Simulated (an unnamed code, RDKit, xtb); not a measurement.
# C5H5NS: ranking a sample of isomers

A sample of isomers of C5H5NS is drawn. Aim: find which of them has the lowest free energy at 298.15 K, then its properties. The sample is small against all isomers, and the most stable one of this formula need not be in it.

Plan: many cheap relaxations first (GFN2-xTB), then density-functional screening, relaxation at r2SCAN-D4/def2-SVP, vibrations (at GFN2-xTB) and a final energy. The numbers are computed, not measured.

### 1 Drawing up candidates

Isomers were taken from a list of plausible structures; this is a sample, not all of them. That gives 14 candidates.

```
label                            SMILES     spin
 c012                      C#CCC(=S)N=C  singlet
 c021                  C#C[C@@H]1SCC1=N  singlet
 c049                         Sc1ccncc1  singlet
 c082                        C=Nc1cccs1  singlet
 c110                   C#CC[C@H](S)C#N  singlet
 c132                   [S-][n+]1ccccc1  singlet
 c159                      C=CC(=S)CC#N  singlet
 c532                      CC(=S)C#CC=N  singlet
 c551                  N#C[C@@H]1C=CSC1  singlet
 c590                         C#CCSCC#N  singlet
 c612                        C=Cc1cncs1  singlet
 c787                        C=Cc1ccns1  singlet
 c817  N#C[C@@H]1[C@H]2[C@H](S)[C@@H]12  singlet
 c917                        C=Cc1cnsc1  singlet
```

Candidates are built by distance geometry, with a force field where one applies, in up to four conformers (letters a to d).

### 2 Search with GFN2-xTB

All 25 starts are relaxed the same way. One of them, c012a (taken from a list of plausible isomers, embedded by distance geometry and MMFF94), in full:

File start.xyz:

```xyz
12
c012a
C     -0.520119     2.821726    -1.086760
C      0.427364     2.194190    -0.643081
C      1.536110     1.445396    -0.074959
C      1.462914    -0.049619    -0.502797
C      1.166438    -0.483561    -2.664184
N      2.029307    -0.403860    -1.709338
S      0.808760    -1.188440     0.552884
H     -1.317926     3.425931    -1.448710
H      1.573210     1.536995     1.007161
H      2.537230     1.864511    -0.452383
H      1.509021    -0.722933    -3.682856
H      0.101080    -0.427895    -2.564431
```

Command:

```bash
$ xtb start.xyz --gfn 2 --opt
```

Standard output (excerpt; [...] marks lines left out):

```text
* xtb version 6.7.1
[...]
          :  # basis functions                  39          :
[...]
          :  # electrons                        36          :
[...]
          :  Hamiltonian                  GFN2-xTB          :
[...]
          :  net charge                          0          :
          :  unpaired electrons                  0          :
[...]
   *** convergence criteria satisfied after 12 iterations ***
[...]
   *** GEOMETRY OPTIMIZATION CONVERGED AFTER 26 ITERATIONS ***
[...]
   *** convergence criteria satisfied after 3 iterations ***
[...]
         ::                     SUMMARY                     ::
         :::::::::::::::::::::::::::::::::::::::::::::::::::::
         :: total energy             -19.303770356827 Eh    ::
         :: gradient norm              0.000709686814 Eh/a0 ::
         :: HOMO-LUMO gap              1.575322679466 eV    ::
         ::.................................................::
         :: SCC energy               -19.648822466120 Eh    ::
         :: -> isotropic ES            0.015033122577 Eh    ::
         :: -> anisotropic ES         -0.002559897381 Eh    ::
         :: -> anisotropic XC          0.022565162211 Eh    ::
         :: -> dispersion             -0.008997203610 Eh    ::
         :: repulsion energy           0.345052109293 Eh    ::
         :: add. restraining           0.000000000000 Eh    ::
         :: total charge               0.000000000000 e     ::
         :::::::::::::::::::::::::::::::::::::::::::::::::::::
[...]
        18        2.0000           -0.3536201              -9.6225 (HOMO)
        19                         -0.2957280              -8.0472 (LUMO)
[...]
     #   Z          covCN         q      C6AA      α(0)
     1   6 C        1.909    -0.107    34.069     9.427
     2   6 C        1.971    -0.020    31.599     9.078
     3   6 C        3.844    -0.049    21.425     6.584
     4   6 C        2.888     0.164    24.463     8.109
     5   6 C        2.776     0.039    27.113     8.528
     6   7 N        1.918    -0.094    23.832     7.238
     7  16 S        1.104    -0.331   153.534    20.954
     8   1 H        0.928     0.082     1.959     2.188
     9   1 H        0.924     0.088     1.894     2.152
    10   1 H        0.924     0.083     1.950     2.184
    11   1 H        0.925     0.082     1.958     2.188
    12   1 H        0.925     0.064     2.156     2.296
[...]
     #   Z sym  total        # sym  WBO       # sym  WBO       # sym  WBO
 ---------------------------------------------------------------------------
     1   6 C    3.974 --     2 C    2.890     8 H    0.970
     2   6 C    3.978 --     1 C    2.890     3 C    1.042
     3   6 C    3.993 --     2 C    1.042     4 C    0.968     9 H    0.949
                            10 H    0.930
     4   6 C    3.956 --     7 S    1.569     6 N    1.323     3 C    0.968
     5   6 C    3.955 --     6 N    1.888    11 H    0.959    12 H    0.946
                             7 S    0.104
     6   7 N    3.444 --     5 C    1.888     4 C    1.323     7 S    0.184
     7  16 S    1.958 --     4 C    1.569     6 N    0.184     5 C    0.104
     8   1 H    0.992 --     1 C    0.970
     9   1 H    0.992 --     3 C    0.949
    10   1 H    0.993 --     3 C    0.930
    11   1 H    0.993 --     5 C    0.959
[...]
molecular dipole:
                 x           y           z       tot (Debye)
 q only:       -0.111       0.847      -1.138
   full:       -0.274       0.913      -1.335       4.170
molecular quadrupole (traceless):
[...]
          | TOTAL ENERGY              -19.303770356827 Eh   |
          | GRADIENT NORM               0.000709686814 Eh/α |
          | HOMO-LUMO GAP               1.575322679466 eV   |
           -------------------------------------------------
[...]
```

### 3 What the search left

25 of the 25 relaxations converged. 25 distinct structures remain, the lowest 22 here:

```
label  start      SMILES after     spin  energy (kcal/mol)
c049a  drawn         Sc1ccncc1  singlet                0.0
c132a  drawn   [S-][n+]1ccccc1  singlet                2.1
c612b  drawn        C=Cc1cncs1  singlet               13.3
c612a  drawn        C=Cc1cncs1  singlet               14.2
c787b  drawn        C=Cc1ccns1  singlet               15.8
c787a  drawn        C=Cc1ccns1  singlet               16.5
c082a  drawn        C=Nc1cccs1  singlet               16.7
c917a  drawn        C=Cc1cnsc1  singlet               17.4
c917b  drawn        C=Cc1cnsc1  singlet               17.5
c551a  drawn  N#C[C@@H]1C=CSC1  singlet               29.4
c159a  drawn      C=CC(=S)CC#N  singlet               47.7
c159b  drawn      C=CC(=S)CC#N  singlet               47.8
c012a  drawn      C#CCC(=S)N=C  singlet               61.7
c021a  drawn  C#C[C@@H]1SCC1=N  singlet               62.1
c012b  drawn      C#CCC(=S)N=C  singlet               62.6
c021b  drawn  C#C[C@@H]1SCC1=N  singlet               62.8
c532b  drawn      CC(=S)C#CC=N  singlet               63.7
c532a  drawn      CC(=S)C#CC=N  singlet               63.8
c110a  drawn   C#CC[C@H](S)C#N  singlet               65.2
c110b  drawn   C#CC[C@H](S)C#N  singlet               65.7
c110c  drawn   C#CC[C@H](S)C#N  singlet               66.1
c590a  drawn         C#CCSCC#N  singlet               66.4
```

### 4 Single points on the low minima

A choice of the minima (the low ones first, few conformers of a pattern, up to a cap) and the lowest that fell apart get a single point at r2SCAN-D4/def2-SVP on the tight-binding geometry, and one at HF/STO-3G for comparison. The lowest singlets are also tried as triplets at the same geometry (label ending in t). The first, c049a:

File input.yaml:

```yaml
basis:
  gaussian: {orbitals: def2-SVP}
crystal:
  periodic: [false, false, false]
  atoms:
    - symbol: C
      position_ang: [0.533975, 0.864910, -3.226283]
    - symbol: C
      position_ang: [-0.426650, 0.626688, -2.250509]
    - symbol: C
      position_ang: [-0.021431, 0.626750, -0.926099]
    - symbol: C
      position_ang: [2.130542, 1.066648, -1.473804]
    - symbol: C
      position_ang: [1.847548, 1.091412, -2.828290]
    - symbol: "N"
      position_ang: [1.223426, 0.840370, -0.538554]
    - symbol: S
      position_ang: [0.142521, 0.890004, -4.945286]
    - symbol: H
      position_ang: [-1.158203, 0.638633, -4.797606]
    - symbol: H
      position_ang: [-1.458919, 0.446872, -2.511822]
    - symbol: H
      position_ang: [-0.735325, 0.445258, -0.133541]
    - symbol: H
      position_ang: [3.138078, 1.237640, -1.118893]
    - symbol: H
      position_ang: [2.617553, 1.279821, -3.559236]
hamiltonian: {xc: {name: r2SCAN}, dispersion: d4}
scf: {lower_state_search: off}
```

Command:

```bash
$ dft run input.yaml --threads 2 --pin off --max-ram 4350MiB --events-out events.jsonl --progress --plain --runs-dir runs
```

Standard output (excerpt; [...] marks lines left out):

```text
Warning: RAYON_NUM_THREADS=2 ignored (pool sized by the plan → 2); use --threads N
Functional definition: r2SCAN
  name "r2SCAN"
[...]
1457 factors; their error is unknown
[...]
mean field -17578.50498289 eV, -645.9981429825 hartree, gradient 5.4e-6 eV, S^2 0.000000; 0 other end points of the search recorded, 0 dependent functions left out
reference -17578.50499215 eV, -645.9981433227 hartree; 29, 29 occupied and 98, 98 virtual orbitals, 1457 factors
Total energy: -17578.59547699 eV, -646.0014685793 hartree
Checks for a lower state left out: stability, starts, cluster_reference, orbital_swaps, neighbouring_geometries, increment
```

Wall time 2.1 s (2 threads of Intel Xeon at 2.70GHz, shared host).

Relative energies in kcal/mol, each column from its lowest structure that stays in one piece:

| label | SMILES | spin | GFN2-xTB | HF/STO-3G | r2SCAN-D4/def2-SVP |
| --- | --- | --- | --- | --- | --- |
| c049a | Sc1ccncc1 | singlet | 0.0 | 1.6 | 0.0 |
| c612b | C=Cc1cncs1 | singlet | 13.3 | 20.4 | 15.0 |
| c132a | [S-][n+]1ccccc1 | singlet | 2.1 | 43.8 | 16.0 |
| c612a | C=Cc1cncs1 | singlet | 14.2 | 21.5 | 16.8 |
| c082a | C=Nc1cccs1 | singlet | 16.7 | 29.2 | 20.2 |
| c787b | C=Cc1ccns1 | singlet | 15.8 | 25.5 | 20.8 |
| c787a | C=Cc1ccns1 | singlet | 16.5 | 26.3 | 21.6 |
| c917a | C=Cc1cnsc1 | singlet | 17.4 | 26.0 | 22.2 |
| c917b | C=Cc1cnsc1 | singlet | 17.5 | 26.1 | 22.7 |
| c551a | N#C[C@@H]1C=CSC1 | singlet | 29.4 | 0.0 | 28.1 |
| c132at | [S-][n+]1ccccc1 | triplet | – | – | 63.3 |
| c612bt | C=Cc1cncs1 | triplet | – | – | 79.3 |
| c049at | Sc1ccncc1 | triplet | – | – | 93.1 |

### 5 Relaxing the best candidates

3 candidates are relaxed at r2SCAN-D4/def2-SVP (chosen among the lowest in one piece). The first, c049a:

File input.yaml:

```yaml
crystal:
  periodic: [false, false, false]
  atoms:
    - {symbol: C, position_ang: [0.533975, 0.864910, -3.226283]}
    - {symbol: C, position_ang: [-0.426650, 0.626688, -2.250509]}
    - {symbol: C, position_ang: [-0.021431, 0.626750, -0.926099]}
    - {symbol: C, position_ang: [2.130542, 1.066648, -1.473804]}
    - {symbol: C, position_ang: [1.847548, 1.091412, -2.828290]}
    - {symbol: N, position_ang: [1.223426, 0.840370, -0.538554]}
    - {symbol: S, position_ang: [0.142521, 0.890004, -4.945286]}
    - {symbol: H, position_ang: [-1.158203, 0.638633, -4.797606]}
    - {symbol: H, position_ang: [-1.458919, 0.446872, -2.511822]}
    - {symbol: H, position_ang: [-0.735325, 0.445258, -0.133541]}
    - {symbol: H, position_ang: [3.138078, 1.237640, -1.118893]}
    - {symbol: H, position_ang: [2.617553, 1.279821, -3.559236]}
basis:
  gaussian:
    orbitals: def2-SVP
hamiltonian:
  xc: {name: r2SCAN}
  dispersion: d4
scf:
  lower_state_search: off
relax:
  f_tol: 0.006
```

Command:

```bash
$ dft run input.yaml --threads 2 --pin off --max-ram 4350MiB --events-out events.jsonl --progress --plain --runs-dir runs
```

Standard output (excerpt; [...] marks lines left out):

```text
Warning: RAYON_NUM_THREADS=2 ignored (pool sized by the plan → 2); use --threads N
[...]
[... 2 set-up lines as earlier in the session ...]
[...]
1457 factors; their error is unknown
[...]
mean field -17578.50498133 eV, -645.9981429254 hartree, gradient 4.4e-6 eV, S^2 0.000000; 0 other end points of the search recorded, 0 dependent functions left out
[...]
reference -17578.50499059 eV, -645.9981432656 hartree; 29, 29 occupied and 98, 98 virtual orbitals, 1457 factors
relax step   1: F+E_penalty+E_count = -17578.59546617 eV  Δ(F+E_penalty+E_count) = +0.000e0 eV  max|allowed force component| = 8.919e-1 eV/Å  Δτ_max = 0.0000 Å  (21 SCF iters, accepted)
[...]
relax step   6: F+E_penalty+E_count = -17578.65236166 eV  Δ(F+E_penalty+E_count) = -6.500e-5 eV  max|allowed force component| = 1.028e-2 eV/Å  Δτ_max = 0.0056 Å  (23 SCF iters, accepted)
[...]
Atom 3 at     2.137767     1.067536    -1.467541 Å, force     0.001780     0.000123    -0.001089 eV/Å
Atom 4 at     1.846933     1.091604    -2.832352 Å, force    -0.001449    -0.000257     0.001849 eV/Å
Atom 5 at     1.234124     0.840627    -0.508872 Å, force    -0.000409     0.000529    -0.000216 eV/Å
Atom 6 at     0.155561     0.894799    -4.962508 Å, force     0.000366     0.000158     0.000087 eV/Å
Atom 7 at    -1.165260     0.638281    -4.842313 Å, force    -0.000012    -0.000137     0.000067 eV/Å
Atom 8 at    -1.484374     0.440493    -2.492479 Å, force    -0.000072     0.000125     0.000703 eV/Å
Atom 9 at    -0.761371     0.439672    -0.116672 Å, force    -0.000385    -0.000035     0.000169 eV/Å
Atom 10 at     3.168978     1.243684    -1.134556 Å, force     0.000001    -0.000238     0.000763 eV/Å
Atom 11 at     2.637112     1.283702    -3.563780 Å, force    -0.000969     0.000141    -0.000144 eV/Å
Dipole moment:    -0.281470    -0.033948    -0.332471 e Å
Checks for a lower state left out: stability, starts, cluster_reference, orbital_swaps, neighbouring_geometries, increment
```

Run time: 18 s. Hardware: 2 threads of Intel Xeon at 2.70GHz, shared host.

Energy change by step (eV): 0.0000, -0.0509, -0.0566, -0.0563, -0.0568, -0.0569, -0.0569.

After the run. Bond lengths: C1–C2 1.404 Å, C2–C3 1.397 Å, C1–C5 1.405 Å, C4–C5 1.396 Å, C3–N6 1.336 Å, C4–N6 1.337 Å, C1–S7 1.762 Å, S7–H8 1.351 Å, C2–H9 1.094 Å, C3–H10 1.098 Å, C4–H11 1.098 Å, C5–H12 1.094 Å. Some angles: C1–C2–C3 118.5°, C2–C1–C5 117.7°, C2–C1–S7 123.8°, C5–C1–S7 118.5°, C2–C3–N6 124.3°, C1–C5–C4 118.5°, C5–C4–N6 124.3°, C3–N6–C4 116.7°, C1–C2–H9 121.3°, C3–C2–H9 120.2°.

### 6 Ranking at r2SCAN-D4/def2-SVP

| label | spin | r2SCAN-D4/def2-SVP (kcal/mol) | r2SCAN-D4/def2-SVP, relaxed (kcal/mol) | time |
| --- | --- | --- | --- | --- |
| c049a | singlet | 0.0 | 0.0 | 18 s |
| c612b | singlet | 15.0 | 14.6 | 15 s |
| c132a | singlet | 16.0 | 15.3 | 16 s |

c049a: Bond lengths: C1–C2 1.404 Å, C2–C3 1.397 Å, C1–C5 1.405 Å, C4–C5 1.396 Å, C3–N6 1.336 Å, C4–N6 1.337 Å, C1–S7 1.762 Å, S7–H8 1.351 Å, C2–H9 1.094 Å, C3–H10 1.098 Å, C4–H11 1.098 Å, C5–H12 1.094 Å. Some angles: C1–C2–C3 118.5°, C2–C1–C5 117.7°, C2–C1–S7 123.8°, C5–C1–S7 118.5°, C2–C3–N6 124.3°, C1–C5–C4 118.5°, C5–C4–N6 124.3°, C3–N6–C4 116.7°, C1–C2–H9 121.3°, C3–C2–H9 120.2°.

c612b: Bond lengths: C1–C2 1.345 Å, C2–C3 1.448 Å, C3–C4 1.386 Å, C4–N6 1.362 Å, C5–N6 1.302 Å, C3–S7 1.742 Å, C5–S7 1.742 Å, C1–H8 1.095 Å, C1–H9 1.092 Å, C2–H10 1.097 Å, C4–H11 1.094 Å, C5–H12 1.093 Å. Some angles: C1–C2–C3 126.9°, C2–C3–C4 127.2°, C2–C3–S7 124.5°, C4–C3–S7 108.3°, C3–C4–N6 116.7°, C4–N6–C5 110.6°, N6–C5–S7 115.3°, C3–S7–C5 89.1°, C1–C2–H10 119.2°, C3–C2–H10 113.8°.

c132a: Bond lengths: C1–C2 1.384 Å, C2–C3 1.400 Å, C3–C4 1.400 Å, C4–C5 1.384 Å, C1–N6 1.372 Å, C5–N6 1.372 Å, N6–S7 1.705 Å, C1–H8 1.091 Å, C2–H9 1.093 Å, C3–H10 1.092 Å, C4–H11 1.093 Å, C5–H12 1.091 Å. Some angles: C1–C2–C3 120.4°, C2–C1–N6 121.8°, C2–C3–C4 117.5°, C3–C4–C5 120.4°, C4–C5–N6 121.8°, C1–N6–C5 118.0°, C1–N6–S7 121.0°, C5–N6–S7 121.0°, C1–C2–H9 118.2°, C3–C2–H9 121.3°.

### 7 Vibrations and thermal terms

The lowest few in one piece go on as finalists. In this search the thermal terms come from GFN2-xTB at its own nearest minimum. The first, c049a:

File start.xyz:

```xyz
12
c049a
C      0.521999     0.864237    -3.239637
C     -0.435724     0.624751    -2.241711
C     -0.022629     0.625621    -0.907502
C      2.137767     1.067536    -1.467541
C      1.846933     1.091604    -2.832352
N      1.234124     0.840627    -0.508872
S      0.155561     0.894799    -4.962508
H     -1.165260     0.638281    -4.842313
H     -1.484374     0.440493    -2.492479
H     -0.761371     0.439672    -0.116672
H      3.168978     1.243684    -1.134556
H      2.637112     1.283702    -3.563780
```

Command:

```bash
$ xtb start.xyz --gfn 2 --ohess tight
```

Standard output (excerpt; [...] marks lines left out):

```text
* xtb version 6.7.1
[...]
          :  # basis functions                  39          :
[...]
          :  # electrons                        36          :
[...]
          :  Hamiltonian                  GFN2-xTB          :
[...]
          :  net charge                          0          :
          :  unpaired electrons                  0          :
[...]
   *** convergence criteria satisfied after 12 iterations ***
[...]
   *** GEOMETRY OPTIMIZATION CONVERGED AFTER 6 ITERATIONS ***
[...]
   *** convergence criteria satisfied after 3 iterations ***
[...]
         ::                     SUMMARY                     ::
         :::::::::::::::::::::::::::::::::::::::::::::::::::::
         :: total energy             -19.402116710663 Eh    ::
         :: gradient norm              0.000098482085 Eh/a0 ::
         :: HOMO-LUMO gap              3.212113351049 eV    ::
         ::.................................................::
         :: SCC energy               -19.689149312492 Eh    ::
         :: -> isotropic ES            0.010441368331 Eh    ::
         :: -> anisotropic ES          0.002309154706 Eh    ::
         :: -> anisotropic XC          0.016460336461 Eh    ::
         :: -> dispersion             -0.009913779446 Eh    ::
         :: repulsion energy           0.287032601829 Eh    ::
         :: add. restraining           0.000000000000 Eh    ::
         :: total charge              -0.000000000000 e     ::
         :::::::::::::::::::::::::::::::::::::::::::::::::::::
[...]
        18        2.0000           -0.3765568             -10.2466 (HOMO)
        19                         -0.2585138              -7.0345 (LUMO)
[...]
molecular dipole:
                 x           y           z       tot (Debye)
 q only:       -0.400      -0.068      -0.124
   full:       -0.591      -0.093      -0.333       1.739
molecular quadrupole (traceless):
[...]
          | TOTAL ENERGY              -19.402116710664 Eh   |
          | TOTAL ENTHALPY            -19.310753641245 Eh   |
          | TOTAL FREE ENERGY         -19.348186865693 Eh   |
          | GRADIENT NORM               0.000098560447 Eh/α |
[...]
```

### 8 Thermal terms of the finalists

As xtb prints them, at 298.15 K, with its own treatment of low modes:

| label | SMILES | spin | lowest mode (cm⁻¹) | zero-point (kcal/mol) | G − E (kcal/mol) |
| --- | --- | --- | --- | --- | --- |
| c049a | Sc1ccncc1 | singlet | 167 | 52.8 | 33.8 |
| c612b | C=Cc1cncs1 | singlet | 94 | 53.7 | 34.4 |
| c132a | [S-][n+]1ccccc1 | singlet | 149 | 55.1 | 36.8 |

### 9 The final energy

Single points at CCSD(T)/def2-SVP + MP2/def2-TZVPP - MP2/def2-SVP on the refined geometries decide the order.

c049a, CCSD(T)/def2-SVP:

File input.yaml:

```yaml
crystal:
  periodic: [false, false, false]
  atoms:
    - {symbol: C, position_ang: [0.521999, 0.864237, -3.239637]}
    - {symbol: C, position_ang: [-0.435724, 0.624751, -2.241711]}
    - {symbol: C, position_ang: [-0.022629, 0.625621, -0.907502]}
    - {symbol: C, position_ang: [2.137767, 1.067536, -1.467541]}
    - {symbol: C, position_ang: [1.846933, 1.091604, -2.832352]}
    - {symbol: N, position_ang: [1.234124, 0.840627, -0.508872]}
    - {symbol: S, position_ang: [0.155561, 0.894799, -4.962508]}
    - {symbol: H, position_ang: [-1.165260, 0.638281, -4.842313]}
    - {symbol: H, position_ang: [-1.484374, 0.440493, -2.492479]}
    - {symbol: H, position_ang: [-0.761371, 0.439672, -0.116672]}
    - {symbol: H, position_ang: [3.168978, 1.243684, -1.134556]}
    - {symbol: H, position_ang: [2.637112, 1.283702, -3.563780]}
basis:
  gaussian: {orbitals: def2-SVP}
correlation: {method: ccsd_t, frozen_orbitals: {H: 0, "N": 1, C: 1, S: 5}}
```

Command:

```bash
$ dft run input.yaml --threads 2 --pin off --max-ram 4350MiB --events-out events.jsonl --progress --plain --runs-dir runs
```

Standard output (excerpt; [...] marks lines left out):

```text
Warning: RAYON_NUM_THREADS=2 ignored (pool sized by the plan → 2); use --threads N
Functional definition: HF
  name "HF"
[...]
1291 factors; integrals over basis functions are off by at most 1.4e-3 eV
[...]
mean field -17521.70966684 eV, -643.9109536151 hartree, gradient 1.4e-6 eV, S^2 0.000000; 0 other end points of the search recorded, 0 dependent functions left out; unrestricted orbitals would lower it
11 core orbitals not correlated: weight in the atoms' cores, before any rotation towards them, 1.000 or more for the frozen orbitals, at most 0.000 for the correlated occupied ones
reference -17521.70966684 eV, -643.9109536151 hartree; 18, 18 occupied and 98, 98 virtual orbitals, 1291 factors
second order -25.51720954 eV of doubles, -0.00000000 eV of singles
cycle   1  -25.72481356 eV  change   -2.1e-1 eV  update   1.3e-1
[...]
cycle   9  -26.68102168 eV  change   -6.0e-6 eV  update   3.7e-5
perturbative correction -1.17854213 eV, -0.0433106243 hartree
Total energy: -17549.56923065 eV, -644.9347737012 hartree
```

It took 21 s on 2 threads of Intel Xeon at 2.70GHz, shared host; peak memory 0.84 GiB.

(Continued in part 2 of 2.)
